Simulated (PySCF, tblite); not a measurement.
# C₅H₁₃GaOSi: geometry, infrared bands and NMR shifts

Aim: predict the infrared bands and NMR shifts of C₅H₁₃GaOSi (`C=C[C@@H]([SiH2]C)[GaH][O]C`).

The runs use tblite 0.8.0 and PySCF 2.14.0, with density-fitted response routines of our own; the level of theory stands in each step. All values are computed, except where a source is named. Atoms are numbered from 0 throughout.

**1. The molecule as given**

21 atoms, charge 0, multiplicity 1; geometry from: force field or distance geometry start.

Bonds of the start (Å): C0–C1 1.32, C1–C2 1.48, C2–Si3 1.90, Si3–C4 1.87, C2–Ga5 1.88, Ga5–O6 2.06, O6–C7 1.39, C0–H8 1.08, C0–H9 1.08, C1–H10 1.08, C2–H11 1.11, Si3–H12 1.48, Si3–H13 1.45, C4–H14 1.10, C4–H15 1.11, C4–H16 1.10, Ga5–H17 1.65, C7–H18 1.09, C7–H19 1.11, C7–H20 1.10.

**2. Geometry optimisation with GFN2-xTB**

Job settings and geometry (Å):

```
{"job": {"kind": "relax", "xc": "GFN2-xTB", "basis": "xTB"}, "charge": 0, "multiplicity": 1}
C     -1.490100    -2.533100     0.150300
C     -1.075700    -1.324700     0.463500
C     -0.561400    -0.395500    -0.567300
Si    -1.936700     0.906800    -0.755100
C     -1.908300     2.034700     0.735700
Ga     1.125800     0.142000     0.078200
O      2.913900     0.721700    -0.753700
C      3.973900     0.330200     0.050600
H     -1.515000    -2.919400    -0.856300
H     -1.855000    -3.174700     0.940600
H     -1.079100    -1.006600     1.500100
H     -0.455200    -0.901300    -1.549300
H     -3.220100     0.166800    -0.782700
H     -1.795600     1.612500    -2.018900
H     -1.194800     1.602000     1.458500
H     -1.521000     3.038700     0.455600
H     -2.930700     2.119800     1.138600
H      1.777300    -1.156900     0.859600
H      4.563300     1.226900     0.267700
H      3.567300    -0.093300     0.997800
H      4.608400    -0.379800    -0.504700
```

Launch:

```bash
$ OMP_NUM_THREADS=1 python probes_run.py task.json out
```

One launch serves the whole session: the jobs run in the order shown.

Standard output:

```text
step      E/eV     max force
  0    -659.72989    3.776
  1    -660.07084    2.234
  2    -660.29949    0.892
  3    -660.35869    0.896
  4    -660.40226    0.962
  5    -660.47438    0.678
  6    -660.50861    0.575
  7    -660.53818    0.629
  8    -660.56449    0.420
  9    -660.58868    0.395
 10    -660.61115    0.376
 11    -660.63090    0.392
 12    -660.64562    0.320
 13    -660.65832    0.282
 14    -660.66910    0.293
 15    -660.67824    0.269
 16    -660.68639    0.281
 17    -660.69374    0.212
 18    -660.70132    0.268
 19    -660.70931    0.209
 20    -660.71698    0.189
 21    -660.72454    0.207
 22    -660.73244    0.235
 23    -660.74082    0.230
 24    -660.74963    0.202
 25    -660.75859    0.253
 26    -660.76751    0.245
 27    -660.77600    0.194
 28    -660.78358    0.201
 29    -660.79082    0.184
 30    -660.79814    0.172
 31    -660.80548    0.190
 32    -660.81345    0.239
 33    -660.82282    0.268
 34    -660.83382    0.241
 35    -660.84604    0.284
 36    -660.85167    0.363
 37    -660.85839    0.473
 38    -660.87530    0.240
 39    -660.88653    0.178
 40    -660.89932    0.219
 41    -660.90771    0.272
 42    -660.91723    0.225
 43    -660.92545    0.158
 44    -660.93249    0.177
 45    -660.93871    0.181
 46    -660.94556    0.181
 47    -660.95685    0.211
 48    -660.96307    0.197
 49    -660.96984    0.167
 50    -660.97507    0.209
 51    -660.98144    0.203
 52    -660.98646    0.188
 53    -660.99119    0.143
 54    -660.99393    0.110
 55    -660.99740    0.117
 56    -661.00033    0.142
 57    -661.00569    0.135
 58    -661.01044    0.139
 59    -661.01492    0.170
 60    -661.01974    0.199
 61    -661.02580    0.236
 62    -661.03536    0.217
 63    -661.04518    0.150
 64    -661.04812    0.143
 65    -661.05080    0.140
 66    -661.05315    0.106
 67    -661.05557    0.087
 68    -661.05650    0.073
 69    -661.05767    0.067
 70    -661.05867    0.072
 71    -661.06012    0.090
 72    -661.06181    0.096
 73    -661.06353    0.101
 74    -661.06491    0.098
 75    -661.06610    0.089
 76    -661.06722    0.096
 77    -661.06846    0.076
 78    -661.06965    0.065
 79    -661.07071    0.084
 80    -661.07221    0.090
 81    -661.07413    0.102
 82    -661.07639    0.119
 83    -661.07884    0.126
 84    -661.08151    0.103
 85    -661.08406    0.092
 86    -661.08602    0.080
 87    -661.08729    0.096
 88    -661.08827    0.125
 89    -661.08946    0.098
 90    -661.09126    0.066
 91    -661.09212    0.063
 92    -661.09319    0.058
 93    -661.09393    0.052
 94    -661.09478    0.053
 95    -661.09568    0.066
 96    -661.09667    0.072
 97    -661.09768    0.077
 98    -661.09870    0.069
 99    -661.09965    0.058
100    -661.10047    0.061
101    -661.10123    0.062
102    -661.10186    0.047
103    -661.10244    0.044
104    -661.10305    0.051
105    -661.10381    0.066
106    -661.10471    0.066
107    -661.10558    0.060
108    -661.10622    0.057
109    -661.10680    0.064
110    -661.10739    0.058
111    -661.10802    0.053
112    -661.10857    0.057
113    -661.10900    0.045
114    -661.10940    0.042
115    -661.11013    0.053
116    -661.11108    0.063
117    -661.11214    0.061
118    -661.11286    0.055
119    -661.11324    0.044
120    -661.11355    0.040
121    -661.11403    0.060
122    -661.11469    0.077
123    -661.11530    0.056
124    -661.11590    0.054
125    -661.11636    0.051
126    -661.11699    0.067
127    -661.11782    0.081
128    -661.11870    0.060
129    -661.11934    0.042
130    -661.11984    0.051
131    -661.12032    0.059
132    -661.12086    0.058
133    -661.12126    0.038
134    -661.12159    0.045
135    -661.12180    0.028
136    -661.12202    0.027
137    -661.12213    0.022
138    -661.12227    0.028
139    -661.12235    0.040
140    -661.12247    0.038
141    -661.12260    0.033
142    -661.12274    0.027
143    -661.12290    0.025
144    -661.12308    0.026
145    -661.12328    0.028
146    -661.12346    0.028
147    -661.12360    0.025
148    -661.12371    0.025
149    -661.12383    0.027
150    -661.12395    0.027
151    -661.12405    0.022
152    -661.12410    0.019
153    -661.12415    0.014
154    -661.12419    0.013
155    -661.12424    0.012
156    -661.12427    0.012
157    -661.12431    0.016
158    -661.12436    0.022
159    -661.12445    0.025
160    -661.12456    0.022
161    -661.12467    0.026
162    -661.12476    0.026
163    -661.12485    0.027
164    -661.12498    0.031
165    -661.12517    0.033
166    -661.12540    0.032
167    -661.12567    0.039
168    -661.12594    0.052
169    -661.12625    0.049
170    -661.12659    0.052
171    -661.12693    0.046
172    -661.12720    0.038
173    -661.12739    0.038
174    -661.12751    0.022
175    -661.12759    0.018
176    -661.12765    0.028
177    -661.12772    0.030
178    -661.12784    0.030
179    -661.12815    0.042
180    -661.12832    0.040
181    -661.12854    0.036
182    -661.12872    0.037
183    -661.12892    0.039
184    -661.12914    0.033
185    -661.12933    0.029
186    -661.12944    0.026
187    -661.12953    0.022
188    -661.12962    0.023
189    -661.12972    0.028
190    -661.12983    0.027
191    -661.12994    0.025
192    -661.13006    0.026
193    -661.13016    0.021
194    -661.13022    0.017
195    -661.13027    0.015
196    -661.13031    0.014
197    -661.13035    0.014
198    -661.13038    0.012
199    -661.13041    0.010
200    -661.13043    0.011
201    -661.13045    0.011
202    -661.13047    0.009
```

The steps of the relaxation: (not every step is listed)

```csv
step,energy from step 0 (eV),largest force (eV/Å)
0,0.0000,3.7756
1,-0.3410,2.2342
2,-0.5696,0.8918
3,-0.6288,0.8963
4,-0.6724,0.9618
5,-0.7445,0.6779
6,-0.7787,0.5750
7,-0.8083,0.6293
8,-0.8346,0.4197
26,-1.0376,0.2446
44,-1.2026,0.1767
62,-1.3055,0.2169
80,-1.3423,0.0901
98,-1.3688,0.0687
116,-1.3812,0.0630
134,-1.3917,0.0447
152,-1.3942,0.0188
170,-1.3967,0.0519
188,-1.3997,0.0235
197,-1.4005,0.0137
198,-1.4005,0.0124
199,-1.4005,0.0100
200,-1.4005,0.0115
201,-1.4006,0.0114
202,-1.4006,0.0088
```

Close pairs (by a distance rule), those that changed most:

```csv
bond,before (Å),after (Å),change (Å)
Ga5–O6,2.056,1.717,-0.338
C2–Ga5,1.885,2.070,+0.186
Ga5–H17,1.650,1.564,-0.086
Si3–C4,1.870,1.903,+0.033
C4–H15,1.112,1.085,-0.027
O6–C7,1.387,1.409,+0.022
C7–H19,1.114,1.093,-0.021
Si3–H13,1.454,1.472,+0.018
```

The end geometry stands in the next job.

**3. Vibrational analysis with GFN2-xTB**

Job settings and geometry (Å):

```
{"job": {"kind": "ir", "xc": "GFN2-xTB", "basis": "xTB"}, "charge": 0, "multiplicity": 1}
C     -2.093598    -2.833424     0.104588
C     -1.605592    -1.632753     0.384501
C     -0.627384    -0.903575    -0.447952
Si    -1.163582     0.864587    -0.923150
C     -1.091590     1.950705     0.637584
Ga     1.064666    -0.690436     0.725682
O      2.466341     0.241488     0.384627
C      3.462416     1.076768    -0.158320
H     -1.789503    -3.373232    -0.778002
H     -2.814232    -3.319717     0.739432
H     -1.939942    -1.118051     1.280874
H     -0.386340    -1.476680    -1.348997
H     -2.545932     0.835795    -1.429224
H     -0.255858     1.387930    -1.956876
H     -0.075598     1.952850     1.040607
H     -1.373266     2.979605     0.437464
H     -1.753661     1.572576     1.413726
H      1.321490    -1.395933     2.098006
H      3.200154     2.126835    -0.003514
H      4.414838     0.873366     0.338203
H      3.577253     0.898239    -1.230327
```

Standard output:

```text
mode    cm-1     km/mol
  1     -11.4      0.07
  2      21.5      0.10
  3      40.1      0.24
  4      48.3      0.02
  5      57.5      0.17
  6      98.5      1.94
  7     105.9     12.99
  8     119.4      2.81
  9     158.2      6.26
 10     171.0      9.70
 11     173.5      4.87
 12     246.1      7.59
 13     298.6     43.17
 14     327.8      5.29
 15     441.4     50.99
 16     458.2     44.36
 17     501.4     77.71
 18     544.7     42.28
 19     565.1      8.24
 20     622.7      9.26
 21     673.9    134.72
 22     716.4     38.27
 23     752.8    150.27
 24     783.3    114.26
 25     820.1    122.55
 26     829.3    208.32
 27     860.2     22.60
 28     952.8     20.04
 29     959.3      1.41
 30    1012.3     10.91
 31    1105.7    267.89
 32    1110.3     52.31
 33    1133.7      3.41
 34    1135.7      0.95
 35    1193.2     14.17
 36    1298.8      3.93
 37    1358.9     11.96
 38    1411.7      9.39
 39    1413.6      1.16
 40    1463.4      0.97
 41    1479.6      0.79
 42    1482.8      1.49
 43    1483.8      1.61
 44    1589.3    679.44
 45    1672.8     29.81
 46    2186.3    327.56
 47    2192.1    277.81
 48    2901.2     36.62
 49    2937.1     45.07
 50    2941.4     43.07
 51    2952.4     65.55
 52    2953.6     31.24
 53    2996.7     37.93
 54    3016.1     24.38
 55    3047.8     19.69
 56    3092.2     23.55
 57    3122.9     43.60
```

The strongest bands and the atoms that carry them (share of the mass-weighted mode):

```csv
cm⁻¹,km/mol,atoms
674,134.7,"H12 40 %, H13 24 %, C4 12 %"
753,150.3,"H13 41 %, H12 39 %"
820,122.5,"H16 38 %, H14 17 %, C4 16 %, H15 13 %"
829,208.3,"H14 29 %, H15 28 %, C4 15 %"
1106,267.9,"O6 56 %, C7 42 %"
1589,679.4,H17 98 %
2186,327.6,H13 91 %
2192,277.8,H12 92 %
```

**4. NMR shieldings: PBE0/pcSseg-1**

The job, as its differences from that of step 3:

```diff
@@ -1,2 +1,2 @@
-{"job": {"kind": "ir", "xc": "GFN2-xTB", "basis": "xTB"}, "charge": 0, "multiplicity": 1}
+{"job": {"kind": "nmr", "xc": "PBE0", "basis": "pcSseg-1"}, "charge": 0, "multiplicity": 1}
 C     -2.093598    -2.833424     0.104588
```

Method: GIAO PBE0/pcSseg-1 NMR shielding, non-relativistic, gas phase.

Standard output:

```text
coarse grid: 77048 points
cycle   1  E = -2486.7475664689  dE =  6.775e-02  |g| = 1.271e+00  |ddm| = 4.139e+00
cycle   2  E = -2486.2313776462  dE =  5.162e-01  |g| = 2.066e+00  |ddm| = 2.135e+00
cycle   3  E = -2486.9260536799  dE = -6.947e-01  |g| = 4.141e-01  |ddm| = 1.669e+00
cycle   4  E = -2486.9577843227  dE = -3.173e-02  |g| = 9.664e-02  |ddm| = 3.452e-01
cycle   5  E = -2486.9591005621  dE = -1.316e-03  |g| = 2.849e-02  |ddm| = 9.398e-02
cycle   6  E = -2486.9592611610  dE = -1.606e-04  |g| = 1.075e-02  |ddm| = 3.095e-02
cycle   7  E = -2486.9592896531  dE = -2.849e-05  |g| = 3.271e-03  |ddm| = 1.155e-02
cycle   8  E = -2486.9592921085  dE = -2.455e-06  |g| = 8.314e-04  |ddm| = 3.341e-03
final grid: 162304 points
cycle   9  E = -2486.9593096801  dE =  1.090e-07  |g| = 1.227e-03  |ddm| = 2.563e-03
cycle  10  E = -2486.9593090925  dE =  5.876e-07  |g| = 1.962e-03  |ddm| = 2.649e-03
cycle  11  E = -2486.9593100543  dE = -9.619e-07  |g| = 2.390e-04  |ddm| = 1.680e-03
cycle  12  E = -2486.9593100678  dE = -1.349e-08  |g| = 1.405e-05  |ddm| = 1.842e-04
cycle  13  E = -2486.9593100678  dE = -2.910e-11  |g| = 9.353e-06  |ddm| = 2.147e-05
converged SCF energy = -2486.9593100678

GIAO shielding tensors (ppm)
atom      isotropic    diamagn.    paramagn.     s11        s22        s33       span
  0 C       69.753     251.934    -182.181    -39.143     94.367    154.034    193.177
  1 C       42.232     257.046    -214.814    -83.143     48.795    161.044    244.187
  2 C      150.343     258.269    -107.926    137.377    149.447    164.203     26.826
  3 Si     390.891     881.580    -490.689    359.381    388.222    425.068     65.687
  4 C      190.850     257.141     -66.291    179.049    192.441    201.059     22.010
  5 Ga    1409.183    2642.826   -1233.643   1262.063   1291.167   1674.318    412.255
  6 O      242.556     404.229    -161.673    131.535    202.846    393.287    261.751
  7 C      126.119     239.872    -113.754     95.271     99.782    183.302     88.031
  8 H       26.443      31.446      -5.003     22.848     25.477     31.005      8.157
  9 H       26.547      28.412      -1.865     23.144     25.286     31.212      8.069
 10 H       25.467      32.710      -7.243     22.429     24.080     29.892      7.463
 11 H       29.555      35.385      -5.830     26.638     27.957     34.070      7.432
 12 H       27.385      29.884      -2.500     23.620     25.479     33.055      9.436
 13 H       27.254      31.282      -4.028     24.446     25.156     32.161      7.715
 14 H       31.693      34.176      -2.483     26.233     31.103     37.742     11.509
 15 H       31.340      29.797       1.542     26.847     27.268     39.904     13.057
 16 H       31.138      32.329      -1.191     26.654     29.411     37.348     10.693
 17 H       26.092      29.617      -3.524     19.551     20.799     37.927     18.376
 18 H       27.295      29.101      -1.806     22.671     25.410     33.802     11.132
 19 H       27.080      26.445       0.636     22.693     24.641     33.907     11.214
 20 H       27.236      29.153      -1.917     22.896     24.855     33.958     11.062
```

Wall time 41 s (1 thread of AMD EPYC 9R45, shared host); peak memory 1.1 GiB.

The references, computed at this level on geometries of the same kind, shield at (ppm): ¹H TMS 31.72, ¹³C TMS 186.9, ²⁹Si TMS 349.2, ¹⁷O H2O 336.1. Their shielding less the atom's gives the shift. The references are single molecules in the gas phase, so shifts against H2O, NH3, PH3, H3PO4 or CFCl3 are not on the usual liquid scales and can be off by tens of ppm. Atoms listed in one row are averaged.

```csv
atoms,environment,σ (ppm),δ (ppm)
C1,alkene CH,42.2,144.7
C0,terminal =CH2 carbon,69.8,117.2
C7,methyl carbon bonded to O,126.1,60.8
C2,allylic sp3 CH bonded to Ga and Si,150.3,36.6
C4,methyl carbon bonded to Si,190.8,-3.9
H10,hydrogen on an alkene CH,25.47,6.25
H17,"hydrogen on a Ga bonded to C, O",26.09,5.62
H8,hydrogen on a terminal =CH2 carbon,26.44,5.27
H9,hydrogen on a terminal =CH2 carbon,26.55,5.17
"H18, H19, H20",hydrogen on a methyl carbon bonded to O,27.20,4.51
H13,hydrogen on a silicon bonded to 2 C,27.25,4.46
H12,hydrogen on a silicon bonded to 2 C,27.38,4.33
H11,hydrogen on an allylic sp3 CH bonded to Ga and Si,29.55,2.16
"H14, H15, H16",hydrogen on a methyl carbon bonded to Si,31.39,0.33
Si3,"silicon bonded to 2 C, 2 H",390.9,-41.7
Ga5,"Ga bonded to C, O, H",1409,–
O6,"oxygen bonded to C, Ga",242.6,93.5
```

The run also stored atomic charges by several schemes (e):

```csv
atoms,Mulliken,IAO,Hirshfeld,ESP fit
C0,-0.15,-0.35,-0.12,-0.52
C1,-0.17,-0.12,-0.05,-0.09
C2,-0.83,-0.64,-0.21,-0.38
Si3,0.67,0.77,0.33,0.58
C4,-0.66,-0.71,-0.21,-0.56
Ga5,0.92,0.77,0.49,0.73
O6,-0.78,-0.60,-0.30,-0.41
C7,0.04,-0.18,-0.04,-0.22
```

Mayer bond orders: C0–C1 1.96, C1–C2 1.00, C2–Si3 0.86, Si3–C4 0.93, C2–Ga5 0.75, Ga5–O6 0.84, O6–C7 0.90.

Orbitals, density, ELF and potential are computed afterwards from the orbital file.

Frontier orbitals at PBE0/pcSseg-1, with the share of their density that lies nearest to each atom:

```csv
orbital,energy (eV),lies on
HOMO,-6.47,C0 25 %; C2 18 %; C1 12 %
LUMO,-0.74,Ga5 43 %; H17 16 %; O6 10 %
```

ELF in a plane through or near 7 of the atoms.

Ten even steps from ' ' (0.00) to '@' (1.00):
```
                                                        
                                                        
                        ....                            
                      ##@@@@%%..                        
                    ..%%@@@@%%::                        
                      --%%@@**==..                      
                    --****::--**::                      
                    ##@@%%####**..                      
        ++@@@@##      ::::......    --::                
        ##@@@@##  ....    ........==%%##....            
        ..**%%++::####::....====--**--**::::--::        
      ..++##**--##**##..##**..====++--##++%%@@@@--      
      ##@@@@@@--##%%##..**++..::..==%%%%**@@@@@@**      
      ==@@@@%%  --**==......::    ..****++**%%%%..      
        ==##::    ..    ..::..      ----::..            
                                                        
                                                        
                                                        
                                                        
                                                        
```
The map spans 13.6 Å across and 11.7 Å up, centred on the molecule. Atoms in the plane (x, y in Å): C1 (2.2, -0.6), C4 (-0.1, 2.2), Ga5 (-0.5, -1.2), O6 (-2.2, -1.1), H9 (4.1, -1.4), H15 (-0.4, 3.2), H19 (-4.2, -1.6).

On the surface of density 0.002 e/bohr³ the electrostatic potential runs from -0.98 V near O6 to 1.74 V near Ga5.

**5. Summary of results**

| quantity | value |
| --- | --- |
| strongest single infrared mode (GFN2-xTB) | 1589 cm⁻¹, 679 km/mol |
| zero-point energy (GFN2-xTB) | 97.3 kcal/mol |
| ¹³C shifts against TMS (PBE0/pcSseg-1) | 144.7, 117.2, 60.8, 36.6, -3.9 ppm |
| ¹H shifts against TMS (PBE0/pcSseg-1, means over atoms taken as alike) | 6.25, 5.62, 5.27, 5.17, 4.51, 4.46, 4.33, 2.16, 0.33 ppm |
| ²⁹Si shifts against TMS (PBE0/pcSseg-1) | -41.7 ppm |
| ¹⁷O shifts against H2O (PBE0/pcSseg-1) | 93.5 ppm |
| shieldings of Ga (PBE0/pcSseg-1) | Ga5 1409.2 ppm |
| surface potential, least and greatest | -0.98 V and 1.74 V |

The optimisation took 202 steps and gained 1.401 eV; among the close pairs (by a distance rule), Ga5–O6 changed most, from 2.056 to 1.717 Å. The lowest mode is slightly imaginary (11i cm⁻¹), a soft motion within the noise of the Hessian, so the minimum is not strictly shown. The strongest single mode, at 1589 cm⁻¹, moves mainly H17. GFN2-xTB is a fitted tight-binding method: band positions and strengths are rough. Its intensities can rank the bands wrongly. The most deshielded carbon is C1 (alkene CH), at 144.7 ppm: the olefinic region. H10 (hydrogen on an alkene CH) lies farthest downfield among hydrogen, at 6.25 ppm; attached to an sp2 carbon and in the plane of the double bond. At PBE0/pcSseg-1: The widest tensor belongs to Ga5: span 412 ppm, with a paramagnetic part of -1234 ppm. By nearest atom (PBE0/pcSseg-1), the HOMO sits on C0 25 %; C2 18 % and the LUMO on Ga5 43 %; H17 16 %. Spin-orbit coupling is left out, which matters for shieldings and couplings at and beside the heavy atoms.
